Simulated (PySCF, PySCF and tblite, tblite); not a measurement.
**arachno-B4H10 (SH for H, site b on B) (B4H10S): a path driven as a shift of bonds, and NMR exchange**

How fast is a shift of bonds in arachno-B4H10 (SH for H, site b on B) (B4H10S), and when do the exchanging lines merge?

Programs: PySCF 2.14.0 with density-fitted response routines of our own, and tblite 0.8.0. All values are computed, except where a source is named. Atoms count from 0 throughout.

## 1. The starting structure

15 atoms, charge 0, multiplicity 1; geometry from: force field or distance geometry start.

Bonds of the start (Å): B0–B1 2.12, B0–B3 2.12, B0–H10 1.33, B0–H13 1.18, B0–H4 1.18, B0–H9 1.33, B1–B2 2.13, B1–B3 1.65, B1–H11 1.29, B1–H5 1.18, B1–H9 1.31, B2–B3 2.14, B2–H11 1.33, B2–H12 1.30, B2–H14 1.19, B2–H6 1.17, B3–H10 1.31, B3–H12 1.32, B3–S7 1.87, S7–H8 1.33.

## 2. GFN2-xTB relaxation, start minimum

The job: settings as JSON, then the geometry in Å.

```
{"job": {"xc": "GFN2-xTB", "basis": "xTB", "kind": "relax"}, "charge": 0, "multiplicity": 1}
B     -0.020800     1.240600     1.215800
B     -0.574300    -0.693900     0.534400
B     -0.835300    -0.153900    -1.508900
B      0.822200    -0.139500    -0.155000
H      0.479900     1.309600     2.277600
H     -0.831300    -1.683500     1.129100
H     -0.884500    -1.027500    -2.290300
S      2.557200    -0.829200    -0.310700
H      2.319100    -2.036500     0.204700
H     -0.951300     0.299800     1.299600
H      0.947200     1.068800     0.325200
H     -1.447600    -0.587800    -0.414400
H      0.412200     0.193800    -1.366200
H     -0.600600     2.180600     0.800700
H     -1.396600     0.866600    -1.763600
```

On the command line:

```console
> OMP_NUM_THREADS=1 python ens_run.py task.json out
```

The driver reads the study from task.json and runs its stages one after another.

The log of the run:

```text
step      E/eV     max force
  0    -360.06744    0.418
  1    -360.07296    0.173
  2    -360.07520    0.076
  3    -360.07556    0.051
  4    -360.07583    0.025
  5    -360.07588    0.021
  6    -360.07595    0.020
  7    -360.07599    0.022
  8    -360.07603    0.017
  9    -360.07605    0.010
 10    -360.07606    0.009
 11    -360.07607    0.009
 12    -360.07608    0.010
 13    -360.07609    0.010
 14    -360.07610    0.010
 15    -360.07611    0.010
 16    -360.07612    0.009
 17    -360.07613    0.008
 18    -360.07614    0.008
 19    -360.07614    0.006
 20    -360.07615    0.009
 21    -360.07616    0.010
 22    -360.07617    0.007
 23    -360.07618    0.009
 24    -360.07618    0.009
 25    -360.07620    0.012
 26    -360.07621    0.016
 27    -360.07623    0.012
 28    -360.07625    0.011
 29    -360.07627    0.012
 30    -360.07629    0.018
 31    -360.07632    0.016
 32    -360.07634    0.009
 33    -360.07636    0.010
 34    -360.07637    0.011
 35    -360.07638    0.013
 36    -360.07639    0.010
 37    -360.07640    0.006
 38    -360.07641    0.006
 39    -360.07641    0.007
 40    -360.07642    0.008
 41    -360.07643    0.007
 42    -360.07643    0.009
 43    -360.07644    0.010
 44    -360.07645    0.010
 45    -360.07645    0.006
 46    -360.07646    0.006
 47    -360.07646    0.006
 48    -360.07647    0.006
 49    -360.07647    0.005
 50    -360.07648    0.005
 51    -360.07648    0.004
 52    -360.07648    0.007
 53    -360.07649    0.007
 54    -360.07649    0.005
 55    -360.07649    0.004
 56    -360.07650    0.004
 57    -360.07650    0.005
 58    -360.07650    0.005
 59    -360.07650    0.003
```

The energy fell by 0.009 eV, and the atoms moved 0.03 Å (root mean square).

## 3. Relaxed scan, to the middle

The job: settings as JSON, then the geometry in Å.

```
{"job": {"xc": "GFN2-xTB", "basis": "xTB", "coordinate": [["d", [9, 0], 1], ["d", [9, 3], -1]], "kind": "drive"}, "charge": 0, "multiplicity": 1}
B     -0.019958     1.240093     1.217370
B     -0.572556    -0.703665     0.531031
B     -0.852852    -0.144323    -1.509418
B      0.815516    -0.156053    -0.171063
H      0.494043     1.297177     2.269987
H     -0.828173    -1.692511     1.111356
H     -0.898233    -1.018398    -2.289998
S      2.541175    -0.848723    -0.347593
H      2.338488    -1.992616     0.295269
H     -0.935343     0.291698     1.292571
H      0.943695     1.064918     0.325074
H     -1.458045    -0.577484    -0.418703
H      0.420780     0.197778    -1.384686
H     -0.602528     2.179471     0.817160
H     -1.390403     0.870626    -1.760269
```

The log of the run:

```text
point  coordinate     E/eV
  0     -0.859     -360.04323
  1     -0.707     -359.94987
  2     -0.511     -360.22892
  3     -0.354     -360.18470
  4     -0.193     -360.11380
  5     -0.030     -360.02529
```

The highest point is number 1, 2.2 kcal/mol above the first.

## 4. Relaxed scan, from the middle, back

The job: settings as JSON, then the geometry in Å.

```
{"job": {"xc": "GFN2-xTB", "basis": "xTB", "coordinate": [["d", [9, 0], 1], ["d", [9, 3], -1]], "kind": "drive"}, "charge": 0, "multiplicity": 1}
B      0.507825     1.281215     1.100552
B     -0.801260    -0.679353     0.580670
B     -0.965830    -0.131532    -1.581791
B      0.649275     0.036483    -0.097335
H      1.143914     1.145495     2.074419
H     -0.549621    -1.816535     0.775638
H     -0.869088    -0.944667    -2.422888
S      2.163247    -1.066760    -0.252852
H      2.277198    -1.358983     1.037655
H     -1.639639    -0.289363     1.291145
H      1.157231     1.355430     0.032368
H     -1.502619    -0.669267    -0.582663
H      0.283937     0.202662    -1.323413
H     -0.349505     2.078006     1.111045
H     -1.509999     0.882220    -1.817385
```

The log of the run:

```text
point  coordinate     E/eV
  0     -0.177     -360.10669
  1     -0.294     -360.16029
  2     -0.411     -360.20467
  3     -0.525     -360.23223
  4     -0.640     -360.24543
  5     -0.755     -360.23840
  6     -0.874     -360.21787
  7     -1.004     -360.20278
```

## 5. Relaxed scan, from the middle, on

job is that of step 4.

The log of the run:

```text
point  coordinate     E/eV
  0      0.067     -359.96525
  1      0.196     -359.88454
  2      0.332     -359.81188
  3      0.486     -359.90528
  4      0.615     -359.90211
  5      0.745     -359.89776
  6      0.874     -359.89365
  7      1.004     -359.88963
```

The highest point is number 2, 3.5 kcal/mol above the first.

## 6. Nudged elastic band, leg 1

The job: settings as JSON, then the geometry in Å.

```
{"job": {"xc": "GFN2-xTB", "basis": "xTB", "kind": "neb"}, "charge": 0, "multiplicity": 1}
B      0.257331     1.040447     1.091040
B     -0.746949    -0.545584     0.640151
B     -0.961119    -0.096686    -1.564709
B      0.780619     0.052023    -0.215537
H      0.803133     0.959623     2.127940
H     -0.526355    -1.689089     0.828419
H     -0.969217    -0.969649    -2.348308
S      2.220572    -1.149286    -0.353763
H      2.484785    -1.211218     0.946682
H     -1.556755    -0.147571     1.404085
H      1.222516     1.205721     0.088470
H     -1.481891    -0.502464    -0.493180
H      0.344383     0.189254    -1.398146
H     -0.437517     1.974237     0.938523
H     -1.438261     0.936592    -1.852088
```

The log of the run:

```text
image   E - E0 / eV
  0       0.0000
  1       0.0945
  2       0.4170
  3       0.3789
  4       0.3186
  5       0.1983
  6       0.1450
```

The highest point is number 2, 9.6 kcal/mol above the first.

## 7. Saddle search, leg 1

The job: settings as JSON, then the geometry in Å.

```
{"job": {"xc": "GFN2-xTB", "basis": "xTB", "kind": "saddle"}, "charge": 0, "multiplicity": 1}
B      0.649237     1.464998     1.260916
B     -0.846323    -0.672300     0.547147
B     -0.990835    -0.276271    -1.701034
B      0.572795    -0.242344    -0.204104
H      1.415555     1.021735     2.024970
H     -0.848304    -1.819096     0.842591
H     -0.834223    -1.156359    -2.461792
S      2.189846    -0.979429    -0.290119
H      2.310806    -1.349038     0.983949
H     -1.580980    -0.033913     1.203599
H      1.042463     1.890830     0.234868
H     -1.589576    -0.669818    -0.684597
H      0.292259     0.125992    -1.379271
H     -0.311572     1.967347     1.692083
H     -1.471147     0.727665    -2.069208
```

The log of the run:

```text
step      E/eV     max force
  0    -359.82969   0.0611
  1    -359.83473   0.0720
  2    -359.84200   0.0724
  3    -359.84770   0.0799
  4    -359.85107   0.0752
  5    -359.84839   0.3148
  6    -359.85270   0.0217
  7    -359.85378   0.0423
  8    -359.85446   0.0303
  9    -359.85462   0.0289
 10    -359.85467   0.0064
 11    -359.85471   0.0014
lowest wavenumbers (cm-1): -172.9 81.6 96.3 153.3 207.2 223.0
```

Point group C1; 1 imaginary mode, 173i cm⁻¹, carried by B0, B3. Steps downhill from it reached both ends.

## 8. DFT refinement, start: B3LYP-D3(BJ)/def2-SVP

The job: settings as JSON, then the geometry in Å.

```
{"job": {"xc": "B3LYP", "basis": "def2-SVP", "kind": "refine"}, "charge": 0, "multiplicity": 1}
B      0.257331     1.040447     1.091040
B     -0.746949    -0.545584     0.640151
B     -0.961119    -0.096686    -1.564709
B      0.780619     0.052023    -0.215537
H      0.803133     0.959623     2.127940
H     -0.526355    -1.689089     0.828419
H     -0.969217    -0.969649    -2.348308
S      2.220572    -1.149286    -0.353763
H      2.484785    -1.211218     0.946682
H     -1.556755    -0.147571     1.404085
H      1.222516     1.205721     0.088470
H     -1.481891    -0.502464    -0.493180
H      0.344383     0.189254    -1.398146
H     -0.437517     1.974237     0.938523
H     -1.438261     0.936592    -1.852088
```

The log of the run:

```text
step      E/eV     max force
  0    -13698.50725   1.3883
  1    -13698.75872   0.9793
  2    -13698.89639   0.4721
  3    -13698.97210   0.3747
  4    -13699.04091   0.4213
  5    -13699.09925   0.4723
  6    -13699.15549   0.5145
  7    -13699.20083   0.3786
  8    -13699.21094   0.7161
  9    -13699.21074   0.3824
 10    -13699.22869   0.1973
 11    -13699.22717   0.5773
 12    -13699.23583   0.2562
 13    -13699.23860   0.4005
 14    -13699.24082   0.2201
 15    -13699.24413   0.0913
 16    -13699.24812   0.1610
 17    -13699.25160   0.2927
 18    -13699.25515   0.1502
 19    -13699.25801   0.1606
 20    -13699.26019   0.1111
 21    -13699.25850   0.4540
 22    -13699.26187   0.0683
 23    -13699.26285   0.1234
 24    -13699.26341   0.1197
```

It took 3 min on 1 thread of Arm Neoverse V2, shared host; peak memory 0.58 GiB.

Why it failed: The run ended before it met its thresholds. Numbers from the part that failed are no properties of the molecule.

## 9. Shieldings, start: BHandHLYP/pcSseg-1 in chloroform

The job, as its differences from that of step 8:

```diff
@@ -1,2 +1,2 @@
-{"job": {"xc": "B3LYP", "basis": "def2-SVP", "kind": "refine"}, "charge": 0, "multiplicity": 1}
+{"job": {"kind": "nmr", "xc": "BHandHLYP", "basis": "pcSseg-1", "solvent": "chloroform", "pop": false}, "charge": 0, "multiplicity": 1}
 B      0.257331     1.040447     1.091040
```

The log of the run:

```text
coarse grid: 12168 points
cycle   1  E = -503.3934005858  dE =  5.118e-01  |g| = 2.873e-01  |ddm| = 3.217e+00
cycle   2  E = -503.4206274692  dE = -2.723e-02  |g| = 1.613e-01  |ddm| = 6.171e-01
cycle   3  E = -503.4278331202  dE = -7.206e-03  |g| = 4.622e-02  |ddm| = 2.872e-01
cycle   4  E = -503.4284929663  dE = -6.598e-04  |g| = 1.090e-02  |ddm| = 6.884e-02
cycle   5  E = -503.4285323532  dE = -3.939e-05  |g| = 2.612e-03  |ddm| = 1.807e-02
cycle   6  E = -503.4285345638  dE = -2.211e-06  |g| = 4.373e-04  |ddm| = 3.507e-03
final grid: 110304 points
cycle   7  E = -503.4491512534  dE = -2.159e-05  |g| = 1.138e-03  |ddm| = 1.975e-02
cycle   8  E = -503.4491516634  dE = -4.100e-07  |g| = 3.660e-04  |ddm| = 2.857e-03
cycle   9  E = -503.4491516967  dE = -3.327e-08  |g| = 1.662e-04  |ddm| = 6.906e-04
cycle  10  E = -503.4491517051  dE = -8.441e-09  |g| = 3.561e-05  |ddm| = 2.815e-04
cycle  11  E = -503.4491517055  dE = -4.077e-10  |g| = 8.688e-06  |ddm| = 5.951e-05
converged SCF energy = -503.4491517055

GIAO shielding tensors (ppm)
atom      isotropic    diamagn.    paramagn.     s11        s22        s33       span
  0 B       92.463     196.396    -103.933     63.808     84.577    129.004     65.196
  1 B      124.532     198.578     -74.045     98.978    126.251    148.369     49.390
  2 B      111.215     194.681     -83.466     87.085    118.215    128.345     41.261
  3 B      101.308     195.943     -94.635     72.181    108.869    122.874     50.693
  4 H       28.115      30.689      -2.574     25.072     27.814     31.458      6.386
  5 H       29.518      31.405      -1.887     25.910     29.347     33.298      7.388
  6 H       28.899      29.830      -0.931     26.315     27.450     32.932      6.617
  7 S      696.835    1057.446    -360.612    597.195    623.778    869.532    272.337
  8 H       30.355      30.660      -0.305     22.763     27.520     40.782     18.019
  9 H       28.280      30.329      -2.048     26.458     27.528     30.855      4.398
 10 H       30.976      29.555       1.420     25.887     31.527     35.513      9.625
 11 H       36.407      33.758       2.649     31.929     34.626     42.664     10.735
 12 H       33.921      33.675       0.246     30.441     34.700     36.622      6.181
 13 H       28.242      30.988      -2.747     24.928     28.083     31.714      6.786
 14 H       29.097      30.133      -1.035     27.045     27.310     32.937      5.893
```

It took 9.3 s on 1 thread of Arm Neoverse V2, shared host; peak memory 0.8 GiB.

Key values: HOMO -8.27 eV, LUMO -0.08 eV; dipole 1.26 D.

(Continued in part 2 of 2.)
